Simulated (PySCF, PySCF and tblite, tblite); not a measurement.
# C7H13Cl: a path driven as ring inversion, and NMR exchange

How fast is ring inversion in C7H13Cl (`C[C@H]1CCCC[C@H]1Cl`), and when do the exchanging lines merge?

Computed with tblite 0.8.0 (tight binding) and PySCF 2.14.0 (DFT, with response routines of our own); each step states its level. Atoms count from 0 throughout.

## 1. The starting structure

21 atoms, charge 0, multiplicity 1; geometry from: force field or distance geometry start.

Bonds of the start (Å): C0–C1 1.52, C0–H10 1.10, C0–H8 1.09, C0–H9 1.10, C1–C2 1.55, C1–C6 1.54, C1–H11 1.11, C2–C3 1.52, C2–H12 1.10, C2–H13 1.09, C3–C4 1.51, C3–H14 1.11, C3–H15 1.10, C4–C5 1.53, C4–H16 1.10, C4–H17 1.10, C5–C6 1.53, C5–H18 1.11, C5–H19 1.10, C6–Cl7 1.79, C6–H20 1.10.

## 2. GFN2-xTB relaxation, start minimum

The job: settings as JSON, then the geometry in Å.

```
{"job": {"xc": "GFN2-xTB", "basis": "xTB", "kind": "relax"}, "charge": 0, "multiplicity": 1}
C     -2.314100     0.299800     0.763100
C     -0.803900     0.231400     0.637400
C     -0.335500    -1.217000     0.365400
C      1.176300    -1.308700     0.272200
C      1.765500    -0.337300    -0.720800
C      1.301100     1.096700    -0.463000
C     -0.218300     1.231300    -0.377800
Cl    -0.927700     1.031700    -2.004400
H     -2.819300    -0.068800    -0.135200
H     -2.675200    -0.308000     1.609400
H     -2.651400     1.330900     0.941100
H     -0.399500     0.503400     1.632900
H     -0.790400    -1.574600    -0.564600
H     -0.700600    -1.880800     1.152300
H      1.602800    -1.109400     1.272900
H      1.460300    -2.337900     0.022900
H      1.483000    -0.635600    -1.739300
H      2.859700    -0.386300    -0.684400
H      1.740700     1.435200     0.496300
H      1.711900     1.765500    -1.227400
H     -0.474400     2.255500    -0.062000
```

Started as:

```
$ OMP_NUM_THREADS=1 python ens_run.py task.json out
```

The driver reads the study from task.json and runs its stages one after another.

What it wrote:

```text
step      E/eV     max force
  0    -712.85405    0.955
  1    -712.89140    0.398
  2    -712.89988    0.241
  3    -712.91018    0.211
  4    -712.91501    0.204
  5    -712.92047    0.193
  6    -712.92390    0.186
  7    -712.92732    0.204
  8    -712.93065    0.161
  9    -712.93380    0.161
 10    -712.93614    0.127
 11    -712.93810    0.141
 12    -712.94007    0.157
 13    -712.94192    0.123
 14    -712.94306    0.072
 15    -712.94354    0.044
 16    -712.94382    0.050
 17    -712.94412    0.050
 18    -712.94440    0.038
 19    -712.94462    0.039
 20    -712.94482    0.031
 21    -712.94502    0.043
 22    -712.94523    0.037
 23    -712.94541    0.036
 24    -712.94554    0.035
 25    -712.94565    0.026
 26    -712.94577    0.024
 27    -712.94586    0.023
 28    -712.94592    0.019
 29    -712.94598    0.020
 30    -712.94604    0.022
 31    -712.94611    0.020
 32    -712.94617    0.018
 33    -712.94621    0.015
 34    -712.94626    0.014
 35    -712.94629    0.016
 36    -712.94632    0.014
 37    -712.94634    0.013
 38    -712.94637    0.014
 39    -712.94640    0.011
 40    -712.94642    0.012
 41    -712.94644    0.012
 42    -712.94646    0.012
 43    -712.94649    0.017
 44    -712.94654    0.021
 45    -712.94659    0.016
 46    -712.94663    0.016
 47    -712.94666    0.014
 48    -712.94670    0.018
 49    -712.94674    0.017
 50    -712.94677    0.009
 51    -712.94678    0.006
 52    -712.94678    0.006
 53    -712.94679    0.005
 54    -712.94679    0.004
 55    -712.94679    0.003
 56    -712.94680    0.003
```

It took 0.45 s on 1 thread of Arm Neoverse V1, shared host.

The energy fell by 0.093 eV, and the atoms moved 0.07 Å (root mean square).

## 3. Relaxed scan, ring torsion 5 driven

The job: settings as JSON, then the geometry in Å.

```
{"job": {"xc": "GFN2-xTB", "basis": "xTB", "coordinate": [["t", [5, 6, 1, 2], 1.0]], "kind": "drive"}, "charge": 0, "multiplicity": 1}
C     -2.306138     0.316444     0.762387
C     -0.786055     0.217898     0.671960
C     -0.335550    -1.207818     0.351353
C      1.186762    -1.300087     0.308609
C      1.745238    -0.340535    -0.737038
C      1.306618     1.090292    -0.437649
C     -0.210566     1.198551    -0.349995
Cl    -0.912821     0.903162    -1.973569
H     -2.762800     0.030543    -0.181716
H     -2.678831    -0.346148     1.539825
H     -2.611547     1.333516     0.999547
H     -0.361530     0.506523     1.642014
H     -0.746220    -1.502733    -0.615857
H     -0.730564    -1.889882     1.106603
H      1.595572    -1.048394     1.290740
H      1.488587    -2.322035     0.072228
H      1.379618    -0.628107    -1.724242
H      2.835401    -0.391868    -0.752934
H      1.722619     1.409329     0.521844
H      1.679886     1.766835    -1.208975
H     -0.506599     2.221456    -0.098186
```

What it wrote:

```text
point  coordinate     E/eV
  0    -42.400     -712.88779
  1    -29.200     -712.74677
  2    -15.400     -712.57225
  3     -1.000     -712.42323
  4     13.900     -712.37413
  5     27.700     -712.61664
  6     41.000     -712.67853
  7     55.200     -712.64557
```

Wall time 3.2 s (1 thread of Arm Neoverse V1, shared host).

The highest point is number 4, 11.8 kcal/mol above the first.

## 4. Relaxed scan, ring torsion 2 driven

The job: settings as JSON, then the geometry in Å.

```
{"job": {"xc": "GFN2-xTB", "basis": "xTB", "coordinate": [["t", [2, 3, 4, 5], 1.0]], "kind": "drive"}, "charge": 0, "multiplicity": 1}
C     -1.975526     0.055918    -0.315610
C     -0.923801     0.201692     0.783229
C     -0.172786    -1.124732     1.039341
C      1.249451    -1.130440     0.471735
C      1.286277    -0.467998    -0.900684
C      0.889693     1.014492    -0.807679
C      0.099313     1.291215     0.467458
Cl    -0.706839     2.886380     0.328540
H     -1.538435    -0.309957    -1.239784
H     -2.744128    -0.645215     0.001918
H     -2.449615     1.014495    -0.511576
H     -1.448076     0.496197     1.698729
H     -0.740923    -1.936870     0.583360
H     -0.124962    -1.323535     2.111246
H      1.929168    -0.605177     1.145270
H      1.600503    -2.161146     0.394906
H      0.601864    -1.001604    -1.562122
H      2.285601    -0.554367    -1.329385
H      1.779216     1.646881    -0.808492
H      0.290067     1.296413    -1.673567
H      0.775438     1.400351     1.319217
```

What it wrote:

```text
point  coordinate     E/eV
  0     50.600     -712.63586
  1     37.300     -712.55059
  2     23.600     -712.46693
  3      9.600     -712.42931
  4     -4.700     -712.51089
  5    -18.500     -712.61878
  6    -32.000     -712.74888
  7    -45.000     -712.85586
  8    -57.500     -712.89605
```

Run time: 2.3 s. Hardware: 1 thread of Arm Neoverse V1, shared host.

The highest point is number 3, 4.8 kcal/mol above the first.

## 5. Nudged elastic band, leg 1

The job: settings as JSON, then the geometry in Å.

```
{"job": {"xc": "GFN2-xTB", "basis": "xTB", "kind": "neb"}, "charge": 0, "multiplicity": 1}
C     -2.306138     0.316444     0.762387
C     -0.786055     0.217898     0.671960
C     -0.335550    -1.207818     0.351353
C      1.186762    -1.300087     0.308609
C      1.745238    -0.340535    -0.737038
C      1.306618     1.090292    -0.437649
C     -0.210566     1.198551    -0.349995
Cl    -0.912821     0.903162    -1.973569
H     -2.762800     0.030543    -0.181716
H     -2.678831    -0.346148     1.539825
H     -2.611547     1.333516     0.999547
H     -0.361530     0.506523     1.642014
H     -0.746220    -1.502733    -0.615857
H     -0.730564    -1.889882     1.106603
H      1.595572    -1.048394     1.290740
H      1.488587    -2.322035     0.072228
H      1.379618    -0.628107    -1.724242
H      2.835401    -0.391868    -0.752934
H      1.722619     1.409329     0.521844
H      1.679886     1.766835    -1.208975
H     -0.506599     2.221456    -0.098186
```

What it wrote:

```text
image   E - E0 / eV
  0       0.0000
  1       0.1789
  2       0.4764
  3       0.5669
  4       0.4003
  5       0.3171
  6       0.2605
```

Wall time 2.3 s (1 thread of Arm Neoverse V1, shared host); peak memory 0.2 GiB.

The highest point is number 3, 13.1 kcal/mol above the first.

## 6. Saddle search, leg 1

The job: settings as JSON, then the geometry in Å.

```
{"job": {"xc": "GFN2-xTB", "basis": "xTB", "kind": "saddle"}, "charge": 0, "multiplicity": 1}
C     -2.242884     0.092053     0.044515
C     -0.870690     0.232794     0.706264
C     -0.217177    -1.168243     0.734136
C      1.268593    -1.181469     0.414013
C      1.460443    -0.505503    -0.934008
C      1.220704     0.990718    -0.776894
C      0.007677     1.362342     0.098270
Cl    -1.000735     2.525699    -0.839027
H     -2.137731    -0.140396    -1.012323
H     -2.787759    -0.716620     0.527750
H     -2.827605     1.002190     0.142947
H     -1.048380     0.535453     1.744425
H     -0.714090    -1.799125    -0.006425
H     -0.393990    -1.620081     1.711716
H      1.836339    -0.650011     1.179516
H      1.620000    -2.214283     0.381986
H      0.761426    -0.933690    -1.654312
H      2.471541    -0.661883    -1.313112
H      2.110742     1.428016    -0.317298
H      1.113668     1.448426    -1.760757
H      0.369908     1.973613     0.928620
```

What it wrote:

```text
step      E/eV     max force
  0    -712.37991   0.0497
  1    -712.37680   0.0461
  2    -712.37722   0.0941
  3    -712.37675   0.0092
  4    -712.37777   0.0250
  5    -712.37710   0.0071
  6    -712.37777   0.0061
  7    -712.37863   0.0132
  8    -712.37943   0.0157
  9    -712.38018   0.0157
 10    -712.38091   0.0157
 11    -712.38164   0.0088
 12    -712.38259   0.0255
 13    -712.38204   0.0045
 14    -712.38260   0.0097
 15    -712.38317   0.0103
 16    -712.38376   0.0059
 17    -712.38459   0.0171
 18    -712.38549   0.0194
 19    -712.38644   0.0194
 20    -712.38783   0.0318
 21    -712.38943   0.0199
 22    -712.39156   0.0624
 23    -712.39037   0.0088
 24    -712.39170   0.0218
 25    -712.39310   0.0252
 26    -712.39460   0.0147
 27    -712.39667   0.0411
 28    -712.39546   0.0075
 29    -712.39667   0.0158
 30    -712.39791   0.0170
 31    -712.39918   0.0107
 32    -712.40096   0.0275
 33    -712.39990   0.0070
 34    -712.40092   0.0117
 35    -712.40195   0.0130
 36    -712.40300   0.0091
 37    -712.40447   0.0185
 38    -712.40598   0.0222
 39    -712.40753   0.0217
 40    -712.40973   0.0342
 41    -712.41209   0.0226
 42    -712.41536   0.0649
 43    -712.41346   0.0107
 44    -712.41541   0.0230
 45    -712.41747   0.0265
 46    -712.41966   0.0156
 47    -712.42282   0.0415
 48    -712.42093   0.0100
 49    -712.42276   0.0168
 50    -712.42468   0.0188
 51    -712.42670   0.0135
 52    -712.42962   0.0277
 53    -712.43274   0.0308
 54    -712.43603   0.0288
 55    -712.44082   0.0421
 56    -712.44602   0.0271
 57    -712.45259   0.0703
 58    -712.44880   0.0157
 59    -712.45264   0.0257
 60    -712.45650   0.0267
 61    -712.46029   0.0192
 62    -712.46514   0.0401
 63    -712.46233   0.0147
 64    -712.46506   0.0185
 65    -712.46759   0.0193
 66    -712.46990   0.0135
 67    -712.47257   0.0264
 68    -712.47456   0.0280
 69    -712.47579   0.0269
 70    -712.47623   0.0203
lowest wavenumbers (cm-1): -206.6 62.9 183.6 222.9 229.4 291.0
```

It took 24 s on 1 thread of Arm Neoverse V1, shared host; peak memory 0.2 GiB.

The run did not converge, so its numbers are no properties of the molecule.

Point group C1; 1 imaginary mode, 207i cm⁻¹, carried by C4, H16, H17, C5.

## 7. Saddle search, leg 1

The job: settings as JSON, then the geometry in Å.

```
{"job": {"xc": "GFN2-xTB", "basis": "xTB", "kind": "saddle"}, "charge": 0, "multiplicity": 1}
C     -2.255689     0.097255     0.075750
C     -0.867553     0.236577     0.705438
C     -0.220509    -1.167549     0.716356
C      1.269023    -1.188512     0.409101
C      1.474661    -0.505137    -0.933210
C      1.235241     0.989963    -0.766385
C     -0.003064     1.363549     0.072515
Cl    -1.007054     2.488384    -0.912461
H     -2.174930    -0.145868    -0.981261
H     -2.795323    -0.701928     0.579711
H     -2.833445     1.010385     0.181164
H     -1.023768     0.539812     1.746563
H     -0.714945    -1.786754    -0.035738
H     -0.406845    -1.628075     1.688508
H      1.836372    -0.668091     1.183549
H      1.616027    -2.222992     0.375360
H      0.779579    -0.925185    -1.663466
H      2.488098    -0.662625    -1.307240
H      2.111104     1.423007    -0.277179
H      1.155864     1.453349    -1.749996
H      0.337156     2.000434     0.892921
```

What it wrote:

```text
step      E/eV     max force
  0    -712.37413   0.0976
  1    -712.37612   0.0562
  2    -712.37786   0.0812
  3    -712.37966   0.0745
  4    -712.38104   0.0965
  5    -712.38181   0.1576
  6    -712.38508   0.0405
  7    -712.38676   0.0842
  8    -712.38600   0.0091
  9    -712.38711   0.0229
 10    -712.38834   0.0265
 11    -712.38968   0.0147
 12    -712.39154   0.0435
 13    -712.39046   0.0070
 14    -712.39157   0.0158
 15    -712.39273   0.0182
 16    -712.39395   0.0114
 17    -712.39566   0.0291
 18    -712.39464   0.0068
 19    -712.39563   0.0124
 20    -712.39664   0.0130
 21    -712.39767   0.0091
 22    -712.39913   0.0197
 23    -712.40062   0.0226
 24    -712.40215   0.0226
 25    -712.40371   0.0226
 26    -712.40594   0.0229
 27    -712.40817   0.0436
 28    -712.41057   0.0436
 29    -712.41308   0.0431
 30    -712.41666   0.0661
 31    -712.42097   0.0440
 32    -712.42550   0.0899
 33    -712.42295   0.0135
 34    -712.42570   0.0288
 35    -712.42865   0.0323
 36    -712.43182   0.0188
 37    -712.43639   0.0488
 38    -712.43366   0.0124
 39    -712.43631   0.0201
 40    -712.43907   0.0214
 41    -712.44194   0.0153
 42    -712.44602   0.0310
 43    -712.45023   0.0332
 44    -712.45448   0.0316
 45    -712.46016   0.0507
 46    -712.46570   0.0317
 47    -712.47060   0.0675
 48    -712.46801   0.0135
 49    -712.47080   0.0230
 50    -712.47310   0.0249
 51    -712.47485   0.0136
 52    -712.47600   0.0362
 53    -712.47554   0.0054
 54    -712.47612   0.0120
 55    -712.47630   0.0114
 56    -712.47631   0.0000
lowest wavenumbers (cm-1): -209.8 57.1 181.9 222.2 227.7 290.3
```

Wall time 21 s (1 thread of Arm Neoverse V1, shared host); peak memory 0.2 GiB.

Point group C1; 1 imaginary mode, 210i cm⁻¹, carried by C4, H16, H17, C5. It was not shown to link both ends.

## 8. Nudged elastic band, leg 2

The job: settings as JSON, then the geometry in Å.

```
{"job": {"xc": "GFN2-xTB", "basis": "xTB", "kind": "neb"}, "charge": 0, "multiplicity": 1}
C     -2.257125     0.310720     0.149457
C     -0.866307     0.234939     0.776420
C     -0.288080    -1.178061     0.569812
C      1.235990    -1.174586     0.582231
C      1.775413    -0.400642    -0.626913
C      0.828537     0.739305    -1.029549
C      0.120716     1.268305     0.207773
Cl    -0.688259     2.820537    -0.172613
H     -2.196412     0.240265    -0.934233
H     -2.865793    -0.513021     0.515881
H     -2.751875     1.243253     0.405386
H     -0.967586     0.426388     1.850121
H     -0.628535    -1.573300    -0.389055
H     -0.670162    -1.837474     1.350476
H      1.585238    -0.718444     1.510505
H      1.611058    -2.199006     0.561821
H      1.895891    -1.075168    -1.475803
H      2.760257     0.003130    -0.386954
H      1.390678     1.540332    -1.511189
H      0.083018     0.385836    -1.742962
H      0.865331     1.529483     0.964417
```

What it wrote:

```text
image   E - E0 / eV
  0       0.0000
  1       0.0136
  2       0.0322
  3       0.0425
  4       0.0362
  5       0.0220
  6       0.0103
```

Wall time 1.7 s (1 thread of Arm Neoverse V1, shared host); peak memory 0.2 GiB.

The highest point is number 3, 1.0 kcal/mol above the first.

## 9. Saddle search, leg 2

The job: settings as JSON, then the geometry in Å.

```
{"job": {"xc": "GFN2-xTB", "basis": "xTB", "kind": "saddle"}, "charge": 0, "multiplicity": 1}
C     -2.135176     0.197710    -0.166154
C     -0.901807     0.216774     0.737239
C     -0.239098    -1.180598     0.760347
C      1.262176    -1.137628     0.491312
C      1.571311    -0.447428    -0.836833
C      0.820583     0.889243    -0.992542
C      0.127717     1.264989     0.306738
Cl    -0.638141     2.875680     0.131033
H     -1.873291    -0.123849    -1.171632
H     -2.871396    -0.495092     0.233115
H     -2.586201     1.184005    -0.223434
H     -1.232106     0.483572     1.746559
H     -0.707365    -1.809052     0.000701
H     -0.413164    -1.655101     1.727324
H      1.769041    -0.620384     1.307614
H      1.650677    -2.158107     0.462494
H      1.297657    -1.113920    -1.656685
H      2.647016    -0.280323    -0.901137
H      1.511609     1.685242    -1.273163
H      0.072077     0.819294    -1.781660
H      0.867879     1.404974     1.098762
```

What it wrote:

```text
step      E/eV     max force
  0    -712.64374   0.0383
  1    -712.64627   0.0884
  2    -712.64553   0.0263
  3    -712.64658   0.0382
  4    -712.64677   0.0248
  5    -712.64683   0.0022
lowest wavenumbers (cm-1): -76.9 133.2 228.7 234.6 258.5 299.5
```

It took 3.1 s on 1 thread of Arm Neoverse V1, shared host; peak memory 0.2 GiB.

Point group C1; 1 imaginary mode, 77i cm⁻¹, carried by C0, C4, C2. Steps downhill from it reached both ends.

## 10. Nudged elastic band, leg 3

The job: settings as JSON, then the geometry in Å.

```
{"job": {"xc": "GFN2-xTB", "basis": "xTB", "kind": "neb"}, "charge": 0, "multiplicity": 1}
C     -1.975526     0.055918    -0.315610
C     -0.923801     0.201692     0.783229
C     -0.172786    -1.124732     1.039341
C      1.249451    -1.130440     0.471735
C      1.286277    -0.467998    -0.900684
C      0.889693     1.014492    -0.807679
C      0.099313     1.291215     0.467458
Cl    -0.706839     2.886380     0.328540
H     -1.538435    -0.309957    -1.239784
H     -2.744128    -0.645215     0.001918
H     -2.449615     1.014495    -0.511576
H     -1.448076     0.496197     1.698729
H     -0.740923    -1.936870     0.583360
H     -0.124962    -1.323535     2.111246
H      1.929168    -0.605177     1.145270
H      1.600503    -2.161146     0.394906
H      0.601864    -1.001604    -1.562122
H      2.285601    -0.554367    -1.329385
H      1.779216     1.646881    -0.808492
H      0.290067     1.296413    -1.673567
H      0.775438     1.400351     1.319217
```

What it wrote:

```text
image   E - E0 / eV
  0       0.0000
  1       0.1199
  2       0.2418
  3       0.1520
  4      -0.0436
  5      -0.1609
  6      -0.2213
```

It took 2.4 s on 1 thread of Arm Neoverse V1, shared host; peak memory 0.2 GiB.

The highest point is number 2, 5.6 kcal/mol above the first.

## 11. Saddle search, leg 3

The job: settings as JSON, then the geometry in Å.

```
{"job": {"xc": "GFN2-xTB", "basis": "xTB", "kind": "saddle"}, "charge": 0, "multiplicity": 1}
C     -1.976044     0.022772    -0.353620
C     -0.936063     0.247954     0.742969
C     -0.171264    -1.040991     1.075136
C      1.101289    -1.323293     0.245756
C      1.513323    -0.334804    -0.868239
C      0.782989     1.017978    -0.914067
C      0.085765     1.323630     0.396170
Cl    -0.710455     2.926346     0.283439
H     -1.542834    -0.478538    -1.214680
H     -2.778625    -0.602313     0.031418
H     -2.406283     0.969769    -0.671098
H     -1.472879     0.566890     1.643796
H     -0.863703    -1.876665     0.971075
H      0.119500    -0.999274     2.126762
H      1.933272    -1.394249     0.947427
H      1.004284    -2.311056    -0.207571
H      1.386501    -0.818758    -1.837200
H      2.582549    -0.145624    -0.755335
H      1.497623     1.810982    -1.139389
H      0.038948     1.020640    -1.711024
H      0.812106     1.418604     1.208274
```

What it wrote:

```text
step      E/eV     max force
  0    -712.43424   0.0242
  1    -712.44053   0.0479
  2    -712.44633   0.0779
  3    -712.45194   0.0630
  4    -712.45622   0.0762
  5    -712.45889   0.0705
  6    -712.46048   0.0198
  7    -712.46065   0.0114
  8    -712.46069   0.0028
lowest wavenumbers (cm-1): -204.5 71.3 149.7 200.4 233.2 282.9
```

Run time: 4.2 s. Hardware: 1 thread of Arm Neoverse V1, shared host; peak memory 0.2 GiB.

Point group C1; 1 imaginary mode, 204i cm⁻¹, carried by C3, C4, H14, H15. Steps downhill from it reached both ends.

(Continued in part 2 of 4.)
